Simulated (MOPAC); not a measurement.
# C3H8AlF (SMILES C[CH2][Al]([CH3])[F]) at PM6-D3, part 2 of 2

MOPAC 23.2.5.

### 3 The doublet cation: the energy at PM6-D3

input.mop

```
PM6-D3 CHARGE=1 UHF DOUBLET DISP 1SCF AUX(PRECISION=6) T=10M THREADS=1
C3H8AlF

C -1.267500 1 0.827887 1 0.777219 1
C -0.259763 1 1.366345 1 -0.216782 1
Al 0.933965 1 -0.056445 1 -0.761109 1
C 0.925381 1 -1.887733 1 -0.138727 1
F 2.074789 1 0.348375 1 -1.874735 1
H -1.948338 1 1.629156 1 1.100173 1
H -0.803416 1 0.432267 1 1.690577 1
H -1.902512 1 0.034996 1 0.359980 1
H -0.747294 1 1.777252 1 -1.118953 1
H 0.346241 1 2.185235 1 0.210768 1
H 1.759707 1 -2.434528 1 -0.583460 1
H -0.013447 1 -2.366254 1 -0.424127 1
H 1.015830 1 -1.906539 1 0.948862 1
```

On the command line:

```sh
$ mopac input.mop
```

input.out:

```text
MOPAC v23.2.5
PM6-D3 CALCULATION RESULTS

 *  PM6-D3     - CORRECT DISPERSION USING D3 METHOD
 *  DOUBLET    - SPIN STATE DEFINED AS A DOUBLET
 *  UHF        - UNRESTRICTED HARTREE-FOCK CALCULATION
 *
 *
 *
 *                 CHARGE ON SYSTEM = +1
 *
 *
 *
 *  1SCF       - DO 1 SCF AND THEN STOP
 *  THREADS=1  - MULTI-THREADING NOT USED
 *  AUX        - OUTPUT AUXILIARY INFORMATION
 *  DISP       - PRINT DISPERSION AND HYDROGEN BOND ENERGIES
PM6-D3 CHARGE=1 UHF DOUBLET DISP 1SCF AUX(PRECISION=6) T=10M THREADS=1
 C3H8AlF

   ATOM   CHEMICAL          X               Y               Z
  NUMBER   SYMBOL      (ANGSTROMS)     (ANGSTROMS)     (ANGSTROMS)

     1       C         -1.26750000  *   0.82788700  *   0.77721900  *
     2       C         -0.25976300  *   1.36634500  *  -0.21678200  *
     3      Al          0.93396500  *  -0.05644500  *  -0.76110900  *
     4       C          0.92538100  *  -1.88773300  *  -0.13872700  *
     5       F          2.07478900  *   0.34837500  *  -1.87473500  *
     6       H         -1.94833800  *   1.62915600  *   1.10017300  *
     7       H         -0.80341600  *   0.43226700  *   1.69057700  *
     8       H         -1.90251200  *   0.03499600  *   0.35998000  *
     9       H         -0.74729400  *   1.77725200  *  -1.11895300  *
    10       H          0.34624100  *   2.18523500  *   0.21076800  *
    11       H          1.75970700  *  -2.43452800  *  -0.58346000  *
    12       H         -0.01344700  *  -2.36625400  *  -0.42412700  *
    13       H          1.01583000  *  -1.90653900  *   0.94886200  *

          CARTESIAN COORDINATES

    NO.       ATOM           X           Y           Z

     1         C         -1.2675      0.8279      0.7772
     2         C         -0.2598      1.3663     -0.2168
     3        Al          0.9340     -0.0564     -0.7611
     4         C          0.9254     -1.8877     -0.1387
     5         F          2.0748      0.3484     -1.8747
     6         H         -1.9483      1.6292      1.1002
     7         H         -0.8034      0.4323      1.6906
     8         H         -1.9025      0.0350      0.3600
     9         H         -0.7473      1.7773     -1.1190
    10         H          0.3462      2.1852      0.2108
    11         H          1.7597     -2.4345     -0.5835
    12         H         -0.0134     -2.3663     -0.4241
    13         H          1.0158     -1.9065      0.9489

           Empirical Formula: C3 H8 Al F  =    13 atoms

      MOLECULAR POINT GROUP   :   Cs

 DOUBLET STATE CALCULATION

          UHF CALCULATION, NO. OF ALPHA ELECTRONS =   15
                           NO. OF BETA  ELECTRONS =   14

 -------------------------------------------------------------------------------
 PM6-D3 CHARGE=1 UHF DOUBLET DISP 1SCF AUX(PRECISION=6) T=10M THREADS=1
 C3H8AlF

     1SCF WAS SPECIFIED, SO BFGS WAS NOT USED
     SCF FIELD WAS ACHIEVED

                              PM6-D3 CALCULATION

          FINAL HEAT OF FORMATION =        100.71057 KCAL/MOL =     421.37304 KJ/MOL

          TOTAL ENERGY            =     -22874.41344 KCAL/MOL = ELECTRONIC ENERGY + CORE-CORE REPULSION
          ENERGY OF ATOMS         =      22976.89572 KCAL/MOL
                              SUM =        102.48229 KCAL/MOL
          DISPERSION ENERGY       =         -1.77171 KCAL/MOL
                              SUM =        100.71057 KCAL/MOL = FINAL HEAT OF FORMATION

          TOTAL ENERGY            =       -991.92845 EV
          ELECTRONIC ENERGY       =      -2986.23369 EV
          CORE-CORE REPULSION     =       1994.30524 EV
          COSMO AREA              =        134.37 SQUARE ANGSTROMS
          COSMO VOLUME            =        126.32 CUBIC ANGSTROMS

          IONIZATION POTENTIAL    =         16.200122 EV
          ALPHA SOMO LUMO (EV)    =        -16.416 -2.930
          BETA  SOMO LUMO (EV)    =        -16.200 -9.495
          NO. OF ALPHA ELECTRONS  =         15
          NO. OF BETA  ELECTRONS  =         14
          MOLECULAR WEIGHT        =         90.0761         POINT GROUP:  Cs

          MOLECULAR DIMENSIONS (Angstroms)

            Atom       Atom       Distance
            H    11    H     6     5.75306
            F     5    H    13     3.76453
            H    12    H    10     2.45054

          SCF CALCULATIONS        =          1

          WALL-CLOCK TIME         =      0.020 SECONDS
          COMPUTATION TIME        =      0.018 SECONDS

   ATOM   CHEMICAL          X               Y               Z
  NUMBER   SYMBOL      (ANGSTROMS)     (ANGSTROMS)     (ANGSTROMS)

     1       C         -1.26750000  *   0.82788700  *   0.77721900  *
     2       C         -0.25976300  *   1.36634500  *  -0.21678200  *
     3      Al          0.93396500  *  -0.05644500  *  -0.76110900  *
     4       C          0.92538100  *  -1.88773300  *  -0.13872700  *
     5       F          2.07478900  *   0.34837500  *  -1.87473500  *
     6       H         -1.94833800  *   1.62915600  *   1.10017300  *
     7       H         -0.80341600  *   0.43226700  *   1.69057700  *
     8       H         -1.90251200  *   0.03499600  *   0.35998000  *
     9       H         -0.74729400  *   1.77725200  *  -1.11895300  *
    10       H          0.34624100  *   2.18523500  *   0.21076800  *
    11       H          1.75970700  *  -2.43452800  *  -0.58346000  *
    12       H         -0.01344700  *  -2.36625400  *  -0.42412700  *
    13       H          1.01583000  *  -1.90653900  *   0.94886200  *

                             CARTESIAN COORDINATES

   1    C       -1.267500000     0.827887000     0.777219000
   2    C       -0.259763000     1.366345000    -0.216782000
   3   Al        0.933965000    -0.056445000    -0.761109000
   4    C        0.925381000    -1.887733000    -0.138727000
   5    F        2.074789000     0.348375000    -1.874735000
   6    H       -1.948338000     1.629156000     1.100173000
   7    H       -0.803416000     0.432267000     1.690577000
   8    H       -1.902512000     0.034996000     0.359980000
   9    H       -0.747294000     1.777252000    -1.118953000
  10    H        0.346241000     2.185235000     0.210768000
  11    H        1.759707000    -2.434528000    -0.583460000
  12    H       -0.013447000    -2.366254000    -0.424127000
  13    H        1.015830000    -1.906539000     0.948862000

           Empirical Formula: C3 H8 Al F  =    13 atoms

      MOLECULAR POINT GROUP   :   Cs

          ALPHA EIGENVALUES
 -43.21851 -33.35179 -29.18536 -27.67348 -21.35314 -21.15974 -19.90752 -19.39185
 -18.86031 -18.70799 -18.49190 -18.21416 -17.92681 -17.43751 -16.41613  -2.93030
  -2.83366  -1.88317  -0.42346  -0.17209  -0.03214   0.30703   0.33843   0.42945
   1.25704   1.50896   1.68665   2.59281  80.69672  80.89444  81.43929  82.63261
  82.70991

           BETA EIGENVALUES
 -43.16402 -33.08404 -29.07747 -27.29010 -21.14806 -20.08709 -19.72203 -19.31430
 -18.89506 -18.51566 -18.42349 -18.07830 -17.79385 -16.20012  -9.49474  -2.93203
  -2.33154  -1.59825  -0.25959   0.01228   0.10726   0.46026   0.48186   0.52394
   1.30693   1.55272   1.74307   2.61960  81.07868  81.12122  81.46002  83.13144
  83.25304

              NET ATOMIC CHARGES AND DIPOLE CONTRIBUTIONS

  ATOM NO.   TYPE          CHARGE      No. of ELECS.   s-Pop       p-Pop       d-Pop
    1          C          -0.444757        4.4448     1.08655     3.35820
    2          C          -0.299413        4.2994     1.15825     3.14116
    3         Al           1.128679        1.8713     0.85314     0.93671     0.08147
    4          C          -0.678226        4.6782     1.12858     3.54965
    5          F          -0.401538        7.4015     1.96529     5.43625
    6          H           0.251226        0.7488     0.74877
    7          H           0.197194        0.8028     0.80281
    8          H           0.197046        0.8030     0.80295
    9          H           0.218144        0.7819     0.78186
   10          H           0.217857        0.7821     0.78214
   11          H           0.221288        0.7787     0.77871
   12          H           0.197213        0.8028     0.80279
   13          H           0.195286        0.8047     0.80471
 DIPOLE           X         Y         Z       TOTAL
 POINT-CHG.    -4.331     0.945     3.385     5.578
 HYBRID        -0.120     0.411    -0.035     0.430
 SUM           -4.451     1.356     3.350     5.734

          ATOMIC ORBITAL ELECTRON POPULATIONS

     Atom    s        px        py        pz      x^2-y^2     xz        z^2       yz        xy
    1  C   1.08655   1.08527   1.15994   1.11300
    2  C   1.15825   1.04472   0.97289   1.12355
    3 Al   0.85314   0.27587   0.39908   0.26176   0.01901   0.01403   0.01246   0.01598   0.01998
    4  C   1.12858   1.21403   1.13380   1.20183
    5  F   1.96529   1.73836   1.93837   1.75952
    6  H   0.74877
    7  H   0.80281
    8  H   0.80295
    9  H   0.78186
   10  H   0.78214
   11  H   0.77871
   12  H   0.80279
   13  H   0.80471

                    (SZ)    =    0.500000
                    (S**2)  =    0.758327

          ATOMIC ORBITAL SPIN POPULATIONS

    Atom   Total    s     px     py     pz   x^2-y^2  xz     z^2    yz     xy
         Atomic
    1  C  0.0437 -0.005  0.019  0.033 -0.003
    2  C  0.5669  0.010  0.179  0.338  0.040
    3 Al  0.0801 -0.047  0.029  0.098 -0.003  0.000  0.000  0.000  0.001  0.002
    4  C  0.1803  0.007  0.006  0.151  0.016
    5  F  0.0216  0.000  0.010  0.009  0.002
    6  H  0.0758  0.076
    7  H  0.0093  0.009
    8  H  0.0089  0.009
    9  H  0.0078  0.008
   10  H  0.0080  0.008
   11  H  0.0041  0.004
   12  H -0.0030 -0.003
   13  H -0.0034 -0.003

 *                    *
 * JOB ENDED NORMALLY *
 *                    *

 TOTAL JOB TIME:             0.03 SECONDS

 == MOPAC DONE ==
```

It took 0.04 s on 1 thread of Arm Neoverse V2, shared host.

### 4 What came out

What follows sums up all 2 parts.

At PM6-D3:

| quantity | value |
| --- | --- |
| run 2, PM6-D3: heat of formation | -126.8 kcal/mol |
| run 2, PM6-D3: lowest harmonic wavenumber | 71 cm⁻¹ |
| run 2, PM6-D3: highest harmonic wavenumber | 2794 cm⁻¹ |
| run 2, PM6-D3: zero-point energy | 260.5 kJ/mol |
| doublet cation: total energy | -36.45270 Eh |
| doublet cation: HOMO energy (over α and β) | -16.20 eV |
| doublet cation: LUMO energy (over α and β) | -9.49 eV |
| doublet cation: dispersion energy | -7.41 kJ/mol |
| doublet cation: heat of formation | 100.7 kcal/mol |
| doublet cation: ⟨S²⟩ | 0.758 |
| vertical ionisation energy (to the doublet cation) | 9.864 eV |

In words: Removing an electron at fixed nuclei costs 9.86 eV (952 kJ/mol). All 33 modes (run 2, PM6-D3) are real, so the shape is a minimum at this level.
